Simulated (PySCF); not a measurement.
# Nd(NCS)3: forces at shaken geometries

How stiff is Nd(NCS)3? Its atoms are displaced at random by several amounts. The species was built from a template and needn't be a known compound.

Computed with PySCF 2.14.0. Level: PBE, Nd lcecp-1-SVP with ECP49, N def2-SVP, C def2-SVP, S def2-SVP; scalar-relativistic core potentials, no spin–orbit coupling.

3 further runs of the same task are left out: 2 for a known fault of the program, 1 that didn't finish.

**1. Where the work starts**

10 atoms, charge 0, spin multiplicity 1.

Bond lengths: Nd1–N2 2.256 Å, Nd1–N5 2.256 Å, Nd1–N8 2.256 Å, N2–C3 1.219 Å, C3–S4 1.588 Å, N5–C6 1.219 Å, C6–S7 1.588 Å, N8–C9 1.219 Å, C9–S10 1.588 Å. Angles: N2–Nd1–N5 120.0°, N2–Nd1–N8 120.0°, N5–Nd1–N8 120.0°, Nd1–N2–C3 180.0°, N2–C3–S4 180.0°, Nd1–N5–C6 180.0°, N5–C6–S7 180.0°, Nd1–N8–C9 180.0°, N8–C9–S10 180.0°.

Geometry (Å):

```mol
C3N3NdS3
  3D, bonds by distance, orders not assigned

 10  9  0  0  0  0  0  0  0  0999 V2000
   -0.0000    0.0000    0.0000 Nd  0  0
    2.2560   -0.0000   -0.0000 N   0  0
    3.4752   -0.0000   -0.0000 C   0  0
    5.0635   -0.0000   -0.0000 S   0  0
   -1.1280    1.9538    0.0000 N   0  0
   -1.7376    3.0097    0.0000 C   0  0
   -2.5317    4.3851    0.0000 S   0  0
   -1.1280   -1.9538   -0.0000 N   0  0
   -1.7376   -3.0096   -0.0000 C   0  0
   -2.5318   -4.3851   -0.0000 S   0  0
  1  2  8  0
  1  5  8  0
  1  8  8  0
  2  3  8  0
  3  4  8  0
  5  6  8  0
  6  7  8  0
  8  9  8  0
  9 10  8  0
M  END
```

Formal oxidation states: Nd +3. Each metal's 3 4f electrons lie in its core potential, so multiplicities, spins and levels count the valence alone. An earlier session relaxed this geometry at PBE, Nd lcecp-1-SVP with ECP49, N def2-SVP, C def2-SVP, S def2-SVP (singlet, point group D3h).

Its energy there is -1505.870185 Eh.

**2. Atoms moved at random, σ = 0.1 Å**

Input file run.py (the lines that set the calculation):

```python
mol = gto.M(atom='''
Nd     0.11446    -0.08337    -0.16333
N      2.27661    -0.03267    -0.02589
C      3.59363     0.01557     0.12769
S      5.06502     0.03664     0.08597
N     -1.30533     1.89267    -0.04460
C     -1.83970     3.05451     0.06055
S     -2.37811     4.41927     0.04206
N     -0.99096    -1.85081    -0.01371
C     -1.83759    -3.08013     0.03689
S     -2.69804    -4.37168    -0.10563''',
    basis={'Nd': 'lcecp-1-SVP', 'N': 'def2-SVP', 'C': 'def2-SVP', 'S': 'def2-SVP'},
    ecp={'Nd': 'lcecp-1-SVP'},
    charge=0, spin=0)
mf = dft.RKS(mol, xc='PBE')
mf.grids.atom_grid = (50, 194)  # f atoms: unpruned, at least (60, 302)
mf = mf.density_fit()  # fitting sets: Nd AutoAux, N def2-universal-JKFIT, C def2-universal-JKFIT, S def2-universal-JKFIT
mf.conv_tol = 1e-08; mf.max_cycle = 55
mf.kernel(dm0)  # dm0: the density of the relaxed state
```

Started as:

```bash
OMP_NUM_THREADS=4 python run.py
```

Log:

```text
init E= -1505.64993220359
  HOMO = -0.288788215067049  LUMO = -0.222898304302209  gap/eV = 1.79296
cycle= 1 E= -1504.86260270958  delta_E= 0.787  |g|= 1.66  |ddm|= 2.01
  HOMO = 0.00962705709706668  LUMO = 0.04204214088997  gap/eV = 0.88206
cycle= 2 E= -1492.57452193473  delta_E= 12.3  |g|= 5.84  |ddm|= 23.4
  HOMO = -0.132384475600633  LUMO = -0.0748226060644904  gap/eV = 1.56634
cycle= 3 E= -1504.71394143423  delta_E= -12.1  |g|= 1.72  |ddm|=   23
  HOMO = -0.176553344992155  LUMO = -0.145825295431027  gap/eV = 0.83615
cycle= 4 E= -1504.92314530849  delta_E= -0.209  |g|= 1.78  |ddm|= 2.46
  HOMO = -0.185291025098505  LUMO = -0.118571028392222  gap/eV = 1.81554
cycle= 5 E= -1505.69425500381  delta_E= -0.771  |g|= 0.405  |ddm|= 1.34
  HOMO = -0.196331313133693  LUMO = -0.120590285553073  gap/eV = 2.06102
cycle= 6 E= -1505.65866814813  delta_E= 0.0356  |g|= 0.555  |ddm|= 0.743
  HOMO = -0.195748249309769  LUMO = -0.116432131244137  gap/eV = 2.15830
cycle= 7 E= -1505.73085261709  delta_E= -0.0722  |g|= 0.156  |ddm|= 0.548
  HOMO = -0.197130314508172  LUMO = -0.115879747651773  gap/eV = 2.21094
cycle= 8 E= -1505.73774951015  delta_E= -0.0069  |g|= 0.0426  |ddm|= 0.184
  HOMO = -0.196831601981794  LUMO = -0.116368479690441  gap/eV = 2.18951
cycle= 9 E= -1505.73794240228  delta_E= -0.000193  |g|= 0.0312  |ddm|= 0.0516
  HOMO = -0.196155481127249  LUMO = -0.116046451935132  gap/eV = 2.17988
cycle= 10 E= -1505.73818454263  delta_E= -0.000242  |g|= 0.0152  |ddm|= 0.0385
  HOMO = -0.19657483761795  LUMO = -0.115699564562229  gap/eV = 2.20073
cycle= 11 E= -1505.73823847738  delta_E= -5.39e-05  |g|= 0.00518  |ddm|= 0.0168
  HOMO = -0.196664260733861  LUMO = -0.115800368451181  gap/eV = 2.20042
cycle= 12 E= -1505.73824566082  delta_E= -7.18e-06  |g|= 0.00152  |ddm|= 0.0066
  HOMO = -0.196557013943879  LUMO = -0.115960244897394  gap/eV = 2.19315
cycle= 13 E= -1505.73824622022  delta_E= -5.59e-07  |g|= 0.000836  |ddm|= 0.00263
  HOMO = -0.196572126239274  LUMO = -0.115957692494647  gap/eV = 2.19363
cycle= 14 E= -1505.73824638308  delta_E= -1.63e-07  |g|= 0.000373  |ddm|= 0.00109
  HOMO = -0.196587552481713  LUMO = -0.115923249123463  gap/eV = 2.19499
cycle= 15 E= -1505.73824643339  delta_E= -5.03e-08  |g|= 5.4e-05  |ddm|= 0.000562
  HOMO = -0.196579649132264  LUMO = -0.115922700609513  gap/eV = 2.19479
cycle= 16 E= -1505.7382464339  delta_E= -5.09e-10  |g|= 3.76e-05  |ddm|= 0.000108
  HOMO = -0.196586160526724  LUMO = -0.115923548372467  gap/eV = 2.19494
Extra cycle  E= -1505.73824642503  delta_E= 8.87e-09  |g|= 0.000177  |ddm|= 0.00021
converged SCF energy = -1505.73824642503
```

Wall time 13 s (4 threads of Arm Neoverse V1, shared host).

Result: E = -1505.738246 Eh (+3.590 eV from the relaxed state), HOMO -5.35 eV, LUMO -3.15 eV, Mulliken charge on Nd1 +1.00 e, largest force component 12.582 eV/Å. 

| atom | Fx | Fy | Fz (eV/Å) |
| --- | --- | --- | --- |
| Nd1 | -1.208 | 3.076 | -0.190 |
| N2 | 7.081 | 0.200 | 1.215 |
| C3 | -12.582 | -0.457 | -1.283 |
| S4 | 6.706 | 0.162 | 0.183 |
| N5 | -1.065 | 2.746 | 0.568 |
| C6 | 5.068 | -11.118 | -0.803 |
| S7 | -3.079 | 7.257 | 0.160 |
| N8 | -6.514 | -9.869 | 0.667 |
| C9 | 5.742 | 8.157 | -0.700 |
| S10 | -0.148 | -0.152 | 0.184 |

**3. Atoms moved at random, σ = 0.06 Å**

Input file run.py (the lines that set the calculation):

```python
mol = gto.M(atom='''
Nd    -0.09288    -0.04668     0.02615
N      2.26437     0.01433    -0.02274
C      3.48956     0.02248    -0.06215
S      5.03105     0.01271     0.05404
N     -1.10506     1.93907     0.00135
C     -1.65584     3.00476    -0.00989
S     -2.48223     4.29575    -0.05826
N     -1.12946    -1.88679    -0.00093
C     -1.82083    -3.00808    -0.00287
S     -2.49867    -4.34755     0.07530''',
    basis={'Nd': 'lcecp-1-SVP', 'N': 'def2-SVP', 'C': 'def2-SVP', 'S': 'def2-SVP'},
    ecp={'Nd': 'lcecp-1-SVP'},
    charge=0, spin=0)
mf = dft.RKS(mol, xc='PBE')
mf.grids.atom_grid = (50, 194)  # f atoms: unpruned, at least (60, 302)
mf = mf.density_fit()  # fitting sets: Nd AutoAux, N def2-universal-JKFIT, C def2-universal-JKFIT, S def2-universal-JKFIT
mf.conv_tol = 1e-08; mf.max_cycle = 55
mf.kernel(dm0)  # dm0: the density of the relaxed state
```

Started as:

```bash
OMP_NUM_THREADS=4 python run.py
```

Log:

```text
init E= -1505.91437696314
  HOMO = -0.214009435031141  LUMO = -0.133239495653447  gap/eV = 2.19786
cycle= 1 E= -1505.76134683578  delta_E= 0.153  |g|= 0.495  |ddm|= 0.835
  HOMO = -0.184398829802918  LUMO = -0.0639164585798948  gap/eV = 3.27849
cycle= 2 E= -1504.6989771541  delta_E= 1.06  |g|= 1.93  |ddm|= 2.36
  HOMO = -0.202232350306797  LUMO = -0.115410044597752  gap/eV = 2.36256
cycle= 3 E= -1505.79714225427  delta_E= -1.1  |g|= 0.375  |ddm|= 1.82
  HOMO = -0.206174907688838  LUMO = -0.116653246016904  gap/eV = 2.43601
cycle= 4 E= -1505.83317153687  delta_E= -0.036  |g|= 0.134  |ddm|= 0.452
  HOMO = -0.21059072649109  LUMO = -0.121583041934433  gap/eV = 2.42202
cycle= 5 E= -1505.83649200296  delta_E= -0.00332  |g|= 0.0728  |ddm|= 0.188
  HOMO = -0.209509433108334  LUMO = -0.119139060887928  gap/eV = 2.45910
cycle= 6 E= -1505.83796110827  delta_E= -0.00147  |g|= 0.0196  |ddm|= 0.0866
  HOMO = -0.208730824172418  LUMO = -0.119247093293429  gap/eV = 2.43498
cycle= 7 E= -1505.83806568961  delta_E= -0.000105  |g|= 0.00496  |ddm|= 0.0258
  HOMO = -0.208826746184638  LUMO = -0.119500927073909  gap/eV = 2.43068
cycle= 8 E= -1505.83807107172  delta_E= -5.38e-06  |g|= 0.00303  |ddm|= 0.00746
  HOMO = -0.208902617502591  LUMO = -0.119454257098236  gap/eV = 2.43401
cycle= 9 E= -1505.83807295165  delta_E= -1.88e-06  |g|= 0.00134  |ddm|= 0.00331
  HOMO = -0.208911973497437  LUMO = -0.119404302008871  gap/eV = 2.43563
cycle= 10 E= -1505.83807337942  delta_E= -4.28e-07  |g|= 0.000459  |ddm|= 0.00168
  HOMO = -0.208886142600943  LUMO = -0.119411661888883  gap/eV = 2.43472
cycle= 11 E= -1505.83807344529  delta_E= -6.59e-08  |g|= 0.000114  |ddm|= 0.000682
  HOMO = -0.208885353222321  LUMO = -0.119421292323446  gap/eV = 2.43444
cycle= 12 E= -1505.83807344894  delta_E= -3.66e-09  |g|= 4.34e-05  |ddm|= 0.000183
  HOMO = -0.208893195069307  LUMO = -0.119410944263123  gap/eV = 2.43494
Extra cycle  E= -1505.8380734447  delta_E= 4.24e-09  |g|= 0.000113  |ddm|= 0.00021
converged SCF energy = -1505.8380734447
```

Wall time 11 s (4 threads of Arm Neoverse V1, shared host).

Read off: E = -1505.838073 Eh (+0.874 eV from the relaxed state), HOMO -5.68 eV, LUMO -3.25 eV, Mulliken charge on Nd1 +1.09 e, largest force component 8.135 eV/Å. 

| atom | Fx | Fy | Fz (eV/Å) |
| --- | --- | --- | --- |
| Nd1 | 2.354 | 1.472 | 0.019 |
| N2 | -0.251 | -0.056 | -0.335 |
| C3 | -3.075 | -0.079 | 0.444 |
| S4 | 2.437 | 0.025 | -0.090 |
| N5 | 0.874 | -1.387 | 0.089 |
| C6 | 0.159 | -0.950 | -0.058 |
| S7 | -1.418 | 2.699 | -0.038 |
| N8 | -4.160 | -6.282 | -0.178 |
| C9 | 5.109 | 8.135 | 0.064 |
| S10 | -2.030 | -3.576 | 0.084 |

**4. Atoms moved at random, σ = 0.15 Å**

Input file run.py (the lines that set the calculation):

```python
mol = gto.M(atom='''
Nd     0.07154     0.08513    -0.12415
N      2.39713     0.05229    -0.10300
C      3.61253    -0.04417    -0.25358
S      4.86460     0.02841    -0.05002
N     -1.19232     2.01156     0.21489
C     -1.96954     3.18588    -0.01297
S     -2.58147     4.31059     0.28972
N     -0.95247    -2.04836     0.25762
C     -1.84330    -3.19377    -0.02681
S     -2.40669    -4.38757    -0.19169''',
    basis={'Nd': 'lcecp-1-SVP', 'N': 'def2-SVP', 'C': 'def2-SVP', 'S': 'def2-SVP'},
    ecp={'Nd': 'lcecp-1-SVP'},
    charge=0, spin=0)
mf = dft.RKS(mol, xc='PBE')
mf.grids.atom_grid = (50, 194)  # f atoms: unpruned, at least (60, 302)
mf = mf.density_fit()  # fitting sets: Nd AutoAux, N def2-universal-JKFIT, C def2-universal-JKFIT, S def2-universal-JKFIT
mf.conv_tol = 1e-08; mf.max_cycle = 55
mf.kernel(dm0)  # dm0: the density of the relaxed state
```

Started as:

```bash
OMP_NUM_THREADS=4 python run.py
```

Log:

```text
init E= -1505.65751266249
  HOMO = -0.261268473398146  LUMO = -0.227006300943267  gap/eV = 0.93232
cycle= 1 E= -1504.10674439328  delta_E= 1.55  |g|= 1.98  |ddm|= 2.74
  HOMO = 0.0255246124595688  LUMO = 0.0469599488345708  gap/eV = 0.58329
cycle= 2 E= -1486.87741843324  delta_E= 17.2  |g|= 5.58  |ddm|= 18.7
  HOMO = -0.0892706038919536  LUMO = -0.0865073552116196  gap/eV = 0.07519
cycle= 3 E= -1504.4429037589  delta_E= -17.6  |g|= 1.79  |ddm|= 18.2
  HOMO = -0.168470735880825  LUMO = -0.079922640379583  gap/eV = 2.40952
cycle= 4 E= -1504.85728428122  delta_E= -0.414  |g|= 1.43  |ddm|= 2.89
  HOMO = -0.168384213121574  LUMO = -0.0869737475275127  gap/eV = 2.21529
cycle= 5 E= -1505.17494431734  delta_E= -0.318  |g|= 0.86  |ddm|=  1.9
  HOMO = -0.181274117665739  LUMO = -0.105877979055691  gap/eV = 2.05163
cycle= 6 E= -1505.34544946373  delta_E= -0.171  |g|= 0.385  |ddm|= 1.17
  HOMO = -0.18494363393572  LUMO = -0.102978516582518  gap/eV = 2.23038
cycle= 7 E= -1505.35995127056  delta_E= -0.0145  |g|= 0.308  |ddm|= 0.615
  HOMO = -0.191212931478384  LUMO = -0.0980614527937644  gap/eV = 2.53478
cycle= 8 E= -1505.38236971929  delta_E= -0.0224  |g|= 0.111  |ddm|= 0.318
  HOMO = -0.190950645469161  LUMO = -0.101717984347738  gap/eV = 2.42814
cycle= 9 E= -1505.38604454676  delta_E= -0.00367  |g|= 0.0444  |ddm|= 0.139
  HOMO = -0.191444335047539  LUMO = -0.102764446465739  gap/eV = 2.41310
cycle= 10 E= -1505.38626261006  delta_E= -0.000218  |g|= 0.0358  |ddm|= 0.0583
  HOMO = -0.192062322227675  LUMO = -0.10231298035718  gap/eV = 2.44220
cycle= 11 E= -1505.38655417707  delta_E= -0.000292  |g|= 0.00794  |ddm|= 0.0297
  HOMO = -0.192327600467447  LUMO = -0.102971729558063  gap/eV = 2.43150
cycle= 12 E= -1505.38656840015  delta_E= -1.42e-05  |g|= 0.00468  |ddm|= 0.0164
  HOMO = -0.192347733877364  LUMO = -0.102713270832202  gap/eV = 2.43908
cycle= 13 E= -1505.38657545321  delta_E= -7.05e-06  |g|= 0.00194  |ddm|= 0.00718
  HOMO = -0.192330209160146  LUMO = -0.102707390445127  gap/eV = 2.43876
cycle= 14 E= -1505.38657642893  delta_E= -9.76e-07  |g|= 0.000326  |ddm|= 0.00211
  HOMO = -0.192300664188244  LUMO = -0.102717424379788  gap/eV = 2.43768
cycle= 15 E= -1505.38657645098  delta_E= -2.2e-08  |g|= 0.00018  |ddm|= 0.000507
  HOMO = -0.192304842175115  LUMO = -0.102706321946647  gap/eV = 2.43810
cycle= 16 E= -1505.38657646266  delta_E= -1.17e-08  |g|= 4.52e-05  |ddm|= 0.000237
  HOMO = -0.19230425229972  LUMO = -0.102704908900493  gap/eV = 2.43812
cycle= 17 E= -1505.38657646316  delta_E= -5.06e-10  |g|= 2.41e-05  |ddm|= 7.58e-05
  HOMO = -0.192304859845434  LUMO = -0.102706037478172  gap/eV = 2.43811
Extra cycle  E= -1505.38657646122  delta_E= 1.94e-09  |g|= 8.84e-05  |ddm|= 0.000107
converged SCF energy = -1505.38657646122
```

Run time: 12 s. Hardware: 4 threads of Arm Neoverse V1, shared host.

Result: E = -1505.386576 Eh (+13.160 eV from the relaxed state), HOMO -5.23 eV, LUMO -2.79 eV, Mulliken charge on Nd1 +1.03 e, largest force component 36.442 eV/Å. 

| atom | Fx | Fy | Fz (eV/Å) |
| --- | --- | --- | --- |
| Nd1 | -0.484 | -0.721 | 0.676 |
| N2 | -2.622 | -0.402 | -1.245 |
| C3 | -34.906 | -0.970 | -3.446 |
| S4 | 36.442 | 1.480 | 4.630 |
| N5 | -3.736 | 5.317 | -2.664 |
| C6 | 17.205 | -29.048 | -2.498 |
| S7 | -12.713 | 22.751 | 4.916 |
| N8 | -5.068 | -5.264 | -2.277 |
| C9 | 16.351 | 27.764 | 4.965 |
| S10 | -10.468 | -20.906 | -3.057 |

**5. The displacements side by side**

| σ (Å) | energy rise (eV) | harmonic estimate −½ F·u (eV) | largest force component (eV/Å) |
| --- | --- | --- | --- |
| 0.1 | 3.590 | 3.131 | 12.58 |
| 0.06 | 0.874 | 0.856 | 8.13 |
| 0.15 | 13.160 | 14.560 | 36.44 |

Every displacement raises the energy. For a harmonic well the rise equals −½ F·u; the two differ by at most 13 % here (a move with σ = 0.1 Å), from anharmonicity, the grid and the small forces left at the relaxed point. The bases are small and lack diffuse functions. Spin–orbit coupling is left out.
